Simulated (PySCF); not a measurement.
# 4-(aminomethyl)pyridine: runs on many settings, part 2 of 2

PySCF 2.14.0. Atoms count from 0. Earlier steps stand in the parts before.

## Step 4: Indirect couplings: HCTH407/pcSseg-0

The job: settings as JSON, then the geometry in Å.

```
{"job": {"kind": "j", "xc": "HCTH407", "basis": "pcSseg-0", "scf": {"aux": "sto-3g", "max_cycle": 69}}, "charge": 0, "multiplicity": 1}
N     -2.442301     0.055502    -0.576668
C     -1.594015    -0.563328     0.435005
C     -0.135959    -0.216104     0.264179
C      0.690831    -0.970389    -0.561991
C      2.002936    -0.564680    -0.744177
N      2.519354     0.511608    -0.176069
C      1.735064     1.231953     0.607279
C      0.409089     0.917811     0.857497
H     -2.359673     1.066348    -0.533524
H     -2.150581    -0.236748    -1.503978
H     -1.734054    -1.645641     0.365046
H     -1.949842    -0.228642     1.413160
H      0.317502    -1.860471    -1.047392
H      2.678041    -1.129121    -1.374349
H      2.195697     2.102369     1.056648
H     -0.189688     1.538478     1.507921
```

Method: HCTH407/pcSseg-0 indirect spin-spin coupling, non-relativistic, gas phase.

Output:

```text
final grid: 132208 points
cycle   1  E = -348.3115176722  dE =  6.315e-01  |g| = 2.638e-01  |ddm| = 5.013e+00
cycle   2  E = -348.3161631553  dE = -4.645e-03  |g| = 2.816e-01  |ddm| = 9.779e-01
cycle   3  E = -348.3330035605  dE = -1.684e-02  |g| = 1.212e-01  |ddm| = 5.192e-01
cycle   4  E = -348.3360777627  dE = -3.074e-03  |g| = 5.275e-02  |ddm| = 1.977e-01
cycle   5  E = -348.3368669836  dE = -7.892e-04  |g| = 1.308e-02  |ddm| = 8.625e-02
cycle   6  E = -348.3369179252  dE = -5.094e-05  |g| = 4.605e-03  |ddm| = 2.539e-02
cycle   7  E = -348.3369232836  dE = -5.358e-06  |g| = 8.934e-04  |ddm| = 6.701e-03
cycle   8  E = -348.3369234857  dE = -2.020e-07  |g| = 2.198e-04  |ddm| = 1.683e-03
cycle   9  E = -348.3369234968  dE = -1.110e-08  |g| = 8.541e-05  |ddm| = 4.226e-04
cycle  10  E = -348.3369234986  dE = -1.857e-09  |g| = 2.006e-05  |ddm| = 1.451e-04
cycle  11  E = -348.3369234987  dE = -1.089e-10  |g| = 6.796e-06  |ddm| = 4.150e-05
converged SCF energy = -348.3369234987

Indirect spin-spin couplings (Hz)
  i      j    bonds     total        FC       PSO       DSO        SD
  0 N    1 C    1     -1.525    -1.415     0.356    -0.087    -0.378
  0 N    2 C    2     -1.484    -1.796     0.272    -0.015     0.055
  0 N    3 C    3      0.095     0.081    -0.015     0.002     0.027
  0 N    7 C    3      0.099     0.083    -0.015     0.003     0.028
  0 N    8 H    1    -45.732   -43.574    -1.845    -0.406     0.093
  0 N    9 H    1    -45.697   -43.538    -1.845    -0.406     0.093
  0 N   10 H    2     -5.806    -5.825    -0.060     0.056     0.023
  0 N   11 H    2     -5.607    -5.627    -0.059     0.056     0.023
  1 C    2 C    1     49.942    50.436    -0.780     0.286         -
  1 C    3 C    2     -0.254    -0.180    -0.095     0.021         -
  1 C    4 C    3      3.616     3.629     0.041    -0.055         -
  1 C    5 N    4      0.261     0.210     0.022     0.024     0.005
  1 C    6 C    3      3.609     3.624     0.040    -0.055         -
  1 C    7 C    2     -0.279    -0.203    -0.096     0.021         -
  1 C    8 H    2     -2.422    -2.174     0.006    -0.254         -
  1 C    9 H    2     -2.411    -2.164     0.005    -0.252         -
  1 C   10 H    1    161.644   160.345     0.267     1.033         -
  1 C   11 H    1    161.530   160.230     0.267     1.032         -
  1 C   12 H    3      3.166     3.112    -0.067     0.121         -
  1 C   13 H    4      1.080     1.227     0.130    -0.277         -
  1 C   14 H    4      1.074     1.221     0.130    -0.276         -
  1 C   15 H    3      3.183     3.130    -0.067     0.120         -
  2 C    3 C    1     82.313    86.732    -4.722     0.303         -
  2 C    4 C    2      0.172     0.162    -0.014     0.023         -
  2 C    5 N    3     -2.106    -1.546     0.088    -0.002    -0.645
  2 C    6 C    2      0.165     0.155    -0.013     0.023         -
  2 C    7 C    1     82.395    86.816    -4.723     0.302         -
  2 C    8 H    3      0.860     0.793    -0.085     0.153         -
  2 C    9 H    3      0.955     0.883    -0.087     0.159         -
  2 C   10 H    2     -1.368    -1.295    -0.135     0.061         -
  2 C   11 H    2     -1.442    -1.365    -0.136     0.060         -
  2 C   12 H    2     -2.852    -1.757    -0.924    -0.171         -
  2 C   13 H    3      5.465     5.846     0.055    -0.436         -
  2 C   14 H    3      5.456     5.837     0.055    -0.436         -
  2 C   15 H    2     -2.840    -1.745    -0.924    -0.172         -
  3 C    4 C    1     90.372    94.919    -4.819     0.272         -
  3 C    5 N    2      3.503     3.328    -0.017     0.008     0.183
  3 C    6 C    3     11.434    11.205     0.220     0.009         -
  3 C    7 C    2     -3.897    -3.873    -0.035     0.012         -
  3 C    8 H    4     -0.254    -0.189     0.079    -0.144         -
  3 C   10 H    3      2.870     2.905    -0.204     0.169         -
  3 C   11 H    3      5.076     5.307     0.122    -0.352         -
  3 C   12 H    1    186.780   185.252     0.480     1.048         -
  3 C   13 H    2      2.521     3.509    -0.709    -0.279         -
  3 C   14 H    4     -2.953    -2.647     0.141    -0.447         -
  3 C   15 H    3      5.368     5.749     0.093    -0.474         -
  4 C    5 N    1     -3.939    -7.300     3.862    -0.111    -0.391
  4 C    6 C    2     -3.898    -3.694    -0.174    -0.030         -
  4 C    7 C    3     11.448    11.220     0.220     0.009         -
  4 C   10 H    4     -0.545    -0.434     0.076    -0.186         -
  4 C   11 H    4      0.964     1.164     0.090    -0.290         -
  4 C   12 H    2     -5.287    -4.190    -0.861    -0.235         -
  4 C   13 H    1    209.751   208.513     0.187     1.051         -
  4 C   14 H    3     12.669    13.215     0.053    -0.599         -
  4 C   15 H    4     -2.209    -1.902     0.131    -0.438         -
  5 N    6 C    1     -3.934    -7.297     3.865    -0.111    -0.391
  5 N    7 C    2      3.501     3.327    -0.017     0.008     0.183
  5 N   12 H    3     -0.526    -0.753     0.035     0.202    -0.009
  5 N   13 H    2    -13.401   -14.325     0.775     0.108     0.041
  5 N   14 H    2    -13.386   -14.311     0.775     0.108     0.041
  5 N   15 H    3     -0.525    -0.752     0.035     0.202    -0.009
  6 C    7 C    1     90.289    94.835    -4.818     0.272         -
  6 C   10 H    4      0.950     1.149     0.090    -0.289         -
  6 C   11 H    4     -0.529    -0.418     0.076    -0.186         -
  6 C   12 H    4     -2.212    -1.906     0.131    -0.437         -
  6 C   13 H    3     12.666    13.211     0.053    -0.599         -
  6 C   14 H    1    209.817   208.580     0.187     1.051         -
  6 C   15 H    2     -5.297    -4.201    -0.861    -0.235         -
  7 C    9 H    4     -0.255    -0.191     0.079    -0.143         -
  7 C   10 H    3      5.061     5.290     0.121    -0.350         -
  7 C   11 H    3      2.879     2.914    -0.205     0.170         -
  7 C   12 H    3      5.367     5.748     0.093    -0.474         -
  7 C   13 H    4     -2.955    -2.649     0.141    -0.447         -
  7 C   14 H    2      2.533     3.521    -0.709    -0.279         -
  7 C   15 H    1    186.781   185.253     0.480     1.048         -
  8 H    9 H    2    -11.098    -9.548     1.877    -3.428         -
  8 H   10 H    3     13.231    15.397     1.196    -3.362         -
  8 H   11 H    3     -0.143     0.193     0.093    -0.428         -
  8 H   12 H    5     -0.573     0.082     0.357    -1.012         -
  8 H   13 H    6     -0.551    -0.021     0.321    -0.852         -
  8 H   14 H    6     -0.220    -0.034     0.141    -0.327         -
  8 H   15 H    5      0.807     0.122    -0.514     1.199         -
  9 H   10 H    3     -0.235     0.111     0.102    -0.448         -
  9 H   11 H    3     13.172    15.340     1.194    -3.362         -
  9 H   12 H    5      0.841     0.127    -0.532     1.246         -
  9 H   13 H    6     -0.213    -0.033     0.138    -0.318         -
  9 H   14 H    6     -0.551    -0.021     0.321    -0.852         -
  9 H   15 H    5     -0.572     0.081     0.358    -1.011         -
 10 H   11 H    2    -17.343   -16.271     0.663    -1.735         -
 10 H   12 H    4      0.882     0.002    -0.715     1.594         -
 10 H   13 H    5     -0.490    -0.046     0.329    -0.772         -
 10 H   14 H    5     -0.209     0.537     0.519    -1.265         -
 10 H   15 H    4     -1.149    -0.330     0.552    -1.371         -
 11 H   12 H    4     -1.153    -0.327     0.556    -1.383         -
 11 H   13 H    5     -0.210     0.537     0.520    -1.268         -
 11 H   14 H    5     -0.488    -0.047     0.328    -0.770         -
 11 H   15 H    4      0.893     0.004    -0.720     1.608         -
 12 H   13 H    3      2.300     2.640    -0.067    -0.273         -
 12 H   15 H    4     -0.262     0.938     0.703    -1.903         -
 13 H   14 H    4     -2.434    -1.068     0.663    -2.029         -
 14 H   15 H    3      2.296     2.636    -0.067    -0.273         -
```

Run time: 10 s. Hardware: 1 thread of Arm Neoverse V1, shared host; peak memory 0.6 GiB.

It converged, yet the result is unsound: the fitting basis sto-3g is not made for Coulomb and exchange fitting here. Its HOMO lies at -6.28 eV, against -5.29 eV in step 3 (PBE/def2-SVP), a different level, so the two don't compare directly.

## Step 5: TDDFT and polarisability: B3LYP/6-31G-J

Settings changed since step 4:

```diff
@@ -1,2 +1,2 @@
-{"job": {"kind": "j", "xc": "HCTH407", "basis": "pcSseg-0", "scf": {"aux": "sto-3g", "max_cycle": 69}}, "charge": 0, "multiplicity": 1}
+{"job": {"kind": "uv", "xc": "B3LYP", "basis": "6-31G-J", "nstates": 12, "ntriplets": 0, "tda": true}, "charge": 0, "multiplicity": 1}
 N     -2.442301     0.055502    -0.576668
```

Method: TDA B3LYP/6-31G-J, vertical, gas phase, core orbitals frozen in the response.

Output:

```text
coarse grid: 13600 points
cycle   1  E = -342.9181849970  dE =  1.357e+00  |g| = 4.589e-01  |ddm| = 4.120e+00
cycle   2  E = -342.8934158458  dE =  2.477e-02  |g| = 5.928e-01  |ddm| = 1.284e+00
cycle   3  E = -342.9700588864  dE = -7.664e-02  |g| = 9.565e-02  |ddm| = 6.527e-01
cycle   4  E = -342.9714907939  dE = -1.432e-03  |g| = 5.323e-02  |ddm| = 1.554e-01
cycle   5  E = -342.9721545327  dE = -6.637e-04  |g| = 1.686e-02  |ddm| = 8.251e-02
cycle   6  E = -342.9722335004  dE = -7.897e-05  |g| = 1.308e-03  |ddm| = 2.162e-02
cycle   7  E = -342.9722339038  dE = -4.035e-07  |g| = 6.254e-04  |ddm| = 2.962e-03
final grid: 132208 points
cycle   8  E = -342.9057523190  dE = -1.096e-04  |g| = 7.267e-03  |ddm| = 3.235e-02
cycle   9  E = -342.9057514008  dE =  9.181e-07  |g| = 6.971e-03  |ddm| = 1.541e-02
cycle  10  E = -342.9057628418  dE = -1.144e-05  |g| = 1.200e-03  |ddm| = 8.229e-03
cycle  11  E = -342.9057630853  dE = -2.434e-07  |g| = 5.332e-04  |ddm| = 1.609e-03
cycle  12  E = -342.9057631478  dE = -6.253e-08  |g| = 1.706e-04  |ddm| = 7.480e-04
cycle  13  E = -342.9057631555  dE = -7.683e-09  |g| = 1.604e-05  |ddm| = 2.178e-04
cycle  14  E = -342.9057631555  dE = -4.707e-11  |g| = 8.146e-06  |ddm| = 2.087e-05
converged SCF energy = -342.9057631555

Static polarisability (au): isotropic 67.704, principal 38.611 79.259 85.241

Singlet excitations
state   eV       nm        f      main configurations
  1   4.7147    263.0   0.02786   H->L 0.61, H-1->L 0.38
  2   4.7845    259.1   0.00017   H->L+1 0.54, H-1->L+1 0.45
  3   5.1086    242.7   0.05223   H-1->L 0.61, H->L 0.36
  4   5.2110    237.9   0.00031   H-1->L+1 0.53, H->L+1 0.42
  5   5.9110    209.8   0.01824   H-2->L 0.57, H-3->L+1 0.39
  6   6.9213    179.1   0.00352   H-2->L+1 0.49, H-3->L 0.43
  7   7.1509    173.4   0.00467   H->L+2 0.89
  8   7.8309    158.3   0.00015   H-4->L 0.96
  9   7.9178    156.6   0.33738   H-1->L+2 0.40, H-2->L+1 0.23, H-3->L 0.21
 10   7.9786    155.4   0.27819   H-3->L+1 0.43, H-2->L 0.24, H->L+4 0.23
 11   8.1291    152.5   0.00765   H-4->L+1 0.95
 12   8.2904    149.6   0.21867   H->L+4 0.62, H-3->L+1 0.10
```

Run time: 14 s. Hardware: 1 thread of Arm Neoverse V1, shared host; peak memory 0.74 GiB.

The orbitals next to the gap, with their largest atomic shares:

| orbital | eV | atoms |
| --- | --- | --- |
| HOMO−3 | -7.99 | C2 32 %, N5 26 %, C3 12 % |
| HOMO−2 | -7.45 | C7 25 %, C3 25 %, C4 25 % |
| HOMO−1 | -6.75 | N5 64 %, N0 12 %, C3 5 % |
| HOMO | -6.30 | N0 69 %, N5 10 %, C2 7 % |
| LUMO | -0.68 | C2 32 %, N5 28 %, C6 9 % |
| LUMO+1 | -0.44 | C4 25 %, C6 25 %, C7 24 % |
| LUMO+2 | 2.08 | N0 21 %, H8 19 %, H9 19 % |

With each of the 12 states as a Gaussian band of 0.4 eV half-width at 1/e, the curve within the window shown has maxima at 247 nm (ε 2,700), 213 nm (ε 790), 154 nm (ε 30,000) L/(mol cm). Beyond the last state computed it falls off for lack of states. The curve at chosen wavelengths:

(nm, ε (L/mol/cm)): (144, 7021), (150, 23130), (156, 28953), (163, 11953), (169, 2490), (175, 528), (181, 255), (188, 139), (194, 214), (200, 463), (206, 710), (213, 793), (219, 827), (225, 1094), (231, 1632), (238, 2304), (244, 2626), (250, 2625), (256, 2373), (263, 1914), (269, 1480), (275, 1071), (281, 725), (288, 422), (294, 248), (300, 137)

Further results of this job:

| property | computed |
| --- | --- |
| dipole moment (D) | 1.12 |
| polarisability (Å³) | 10.03 |
| HOMO–LUMO gap (eV) | 5.63 |
| −ε(HOMO) (eV) | 6.30 |

## Step 6: Nuclear shieldings: HCTH407/pcSseg-0

Settings changed since step 5:

```diff
@@ -1,2 +1,2 @@
-{"job": {"kind": "uv", "xc": "B3LYP", "basis": "6-31G-J", "nstates": 12, "ntriplets": 0, "tda": true}, "charge": 0, "multiplicity": 1}
+{"job": {"kind": "nmr", "xc": "HCTH407", "basis": "pcSseg-0", "pop": false, "scf": {"damp": 0.2}}, "charge": 0, "multiplicity": 1}
 N     -2.442301     0.055502    -0.576668
```

Level: GIAO HCTH407/pcSseg-0 NMR shielding, non-relativistic, gas phase.

Output:

```text
damping 0.20 in the first 6 cycles
final grid: 132208 points
cycle   1  E = -342.0618450519  dE =  1.007e+00  |g| = 4.405e-01  |ddm| = 4.452e+00
cycle   2  E = -342.0685892437  dE = -6.744e-03  |g| = 4.523e-01  |ddm| = 1.167e+00
cycle   3  E = -342.0436071000  dE =  2.498e-02  |g| = 5.724e-01  |ddm| = 1.018e+00
cycle   4  E = -341.9657756552  dE =  7.783e-02  |g| = 7.957e-01  |ddm| = 1.476e+00
cycle   5  E = -341.7859363763  dE =  1.798e-01  |g| = 1.205e+00  |ddm| = 2.115e+00
cycle   6  E = -338.6103865209  dE =  3.176e+00  |g| = 2.991e+00  |ddm| = 4.861e+00
cycle   7  E = -319.6470314727  dE =  1.896e+01  |g| = 7.450e+00  |ddm| = 1.441e+01
cycle   8  E = -340.6297525125  dE = -2.098e+01  |g| = 2.535e+00  |ddm| = 1.309e+01
cycle   9  E = -341.0251640109  dE = -3.954e-01  |g| = 1.866e+00  |ddm| = 2.949e+00
cycle  10  E = -341.9750028673  dE = -9.498e-01  |g| = 7.343e-01  |ddm| = 1.872e+00
cycle  11  E = -342.0991935532  dE = -1.242e-01  |g| = 2.592e-01  |ddm| = 8.936e-01
cycle  12  E = -342.1086354505  dE = -9.442e-03  |g| = 1.509e-01  |ddm| = 3.993e-01
cycle  13  E = -342.1142415774  dE = -5.606e-03  |g| = 3.392e-02  |ddm| = 2.102e-01
cycle  14  E = -342.1145260897  dE = -2.845e-04  |g| = 6.259e-03  |ddm| = 4.444e-02
cycle  15  E = -342.1145349696  dE = -8.880e-06  |g| = 2.290e-03  |ddm| = 9.495e-03
cycle  16  E = -342.1145362698  dE = -1.300e-06  |g| = 8.589e-04  |ddm| = 4.074e-03
cycle  17  E = -342.1145364711  dE = -2.014e-07  |g| = 2.634e-04  |ddm| = 1.327e-03
cycle  18  E = -342.1145364928  dE = -2.170e-08  |g| = 6.714e-05  |ddm| = 5.109e-04
cycle  19  E = -342.1145364939  dE = -1.069e-09  |g| = 2.090e-05  |ddm| = 8.665e-05
cycle  20  E = -342.1145364940  dE = -8.038e-11  |g| = 1.189e-05  |ddm| = 3.545e-05
converged SCF energy = -342.1145364940

GIAO shielding tensors (ppm)
atom      isotropic    diamagn.    paramagn.     s11        s22        s33       span
  0 N      205.272     321.778    -116.505    179.516    216.861    219.440     39.924
  1 C      132.088     237.171    -105.083    112.772    131.279    152.213     39.442
  2 C       40.277     267.744    -227.468    -50.753    -14.234    185.817    236.570
  3 C       64.818     258.921    -194.103    -35.418     58.926    170.945    206.362
  4 C       33.514     252.469    -218.956    -73.050     25.037    148.554    221.604
  5 N      -99.799     346.025    -445.823   -471.424   -144.928    316.956    788.380
  6 C       33.512     252.500    -218.988    -73.053     25.059    148.530    221.583
  7 C       64.827     258.895    -194.068    -35.282     58.982    170.781    206.064
  8 H       33.015      31.788       1.227     26.727     31.779     40.538     13.811
  9 H       33.038      31.785       1.253     26.706     31.852     40.556     13.850
 10 H       28.999      29.357      -0.357     24.595     28.725     33.677      9.083
 11 H       29.029      29.379      -0.350     24.628     28.773     33.686      9.058
 12 H       26.434      31.938      -5.504     24.399     24.916     29.986      5.587
 13 H       24.213      29.150      -4.936     21.121     23.826     27.693      6.572
 14 H       24.214      29.146      -4.932     21.130     23.825     27.687      6.557
 15 H       26.445      31.940      -5.495     24.401     24.950     29.985      5.584
```

Wall time 17 s (1 thread of Arm Neoverse V1, shared host); peak memory 0.65 GiB.

Key values: δ C4 156.5, C2 149.7, C3 125.2, C1 57.9, H13 9.07, H12 6.85 ppm (means over like atoms).

## Step 7: Side by side: NMR shifts

Shifts (ppm) of some atoms, chosen among heavy atoms and hydrogens apart, means over like atoms, with basis size and wall time:

| run | C2 | C4 | C3 | C1 | H13 | H10 | N5 | functions | time |
| --- | --- | --- | --- | --- | --- | --- | --- | --- | --- |
| PBE/def2-SVP | 148.1 | 144.7 | 117.3 | 51.8 | 8.59 | 3.73 | 327.1 | 152 | 26 s |
| HCTH407/pcSseg-0 | 149.7 | 156.5 | 125.2 | 57.9 | 9.07 | 4.27 | 363.6 | 88 | 17 s |

## Step 8: What came out

This closing draws on all 2 parts.

| quantity | value |
| --- | --- |
| largest coupling of the table (PBE0/6-31G*) | 1J(C,H) C4–H13, 174.4 Hz (mean over like pairs) |
| 13C shifts against TMS (PBE/def2-SVP, means over atoms taken as alike) | 148.1, 144.7, 117.3, 51.8 ppm |
| 1H shifts against TMS (PBE/def2-SVP, means over atoms taken as alike) | 8.59, 6.86, 3.73, 0.31 ppm |
| 15N shifts against NH3 (PBE/def2-SVP) | 327.1, 58.5 ppm |
| lowest singlet (B3LYP/6-31G-J) | 4.71 eV (263 nm), f = 0.028 |
| brightest single state of those computed | state 9, 7.92 eV, f = 0.337 |
| range of the shift of N5 | 327.1 to 363.6 ppm |
| property runs in this session | 5, of which 0 failed and 1 gave unsound results |

In words: Single values in the summary come from the first sound run of each kind (PBE0/6-31G*; PBE/def2-SVP; B3LYP/6-31G-J), which need not be the best level. In the run at PBE0/6-31G*, the largest coupling of the table is C4–H13 (mean over like pairs), 174.4 Hz, of which the Fermi-contact term gives 173.7 Hz. Couplings across rotatable bonds belong to this one conformer; where others are populated, the observed values are averages. At PBE/def2-SVP: Shielding is most anisotropic at N5 (span 674 ppm, paramagnetic term -386 ppm). NICS(1)zz of -27 ppm above the planar ring from C2 marks a diatropic (aromatic) ring current. The first singlet state (HOMO→LUMO 0.61, HOMO−1→LUMO 0.38) lies at 4.71 eV and is weak; of the 12 states computed, the strongest absorption comes from state 9 at 7.92 eV (the last state computed absorbs too, and its partners may lie past the list). At B3LYP/6-31G-J, states above −ε(HOMO) (6.30 eV) lie where TDDFT describes them poorly and they hang on the basis; the brightest is among them. The basis of B3LYP/6-31G-J has no diffuse functions, so Rydberg states are missing and the high states are unreliable. Across the 2 runs the shift of N5 moves most, between 327.1 (PBE/def2-SVP) and 363.6 ppm (HCTH407/pcSseg-0). Couplings from bases without tight functions are rough.
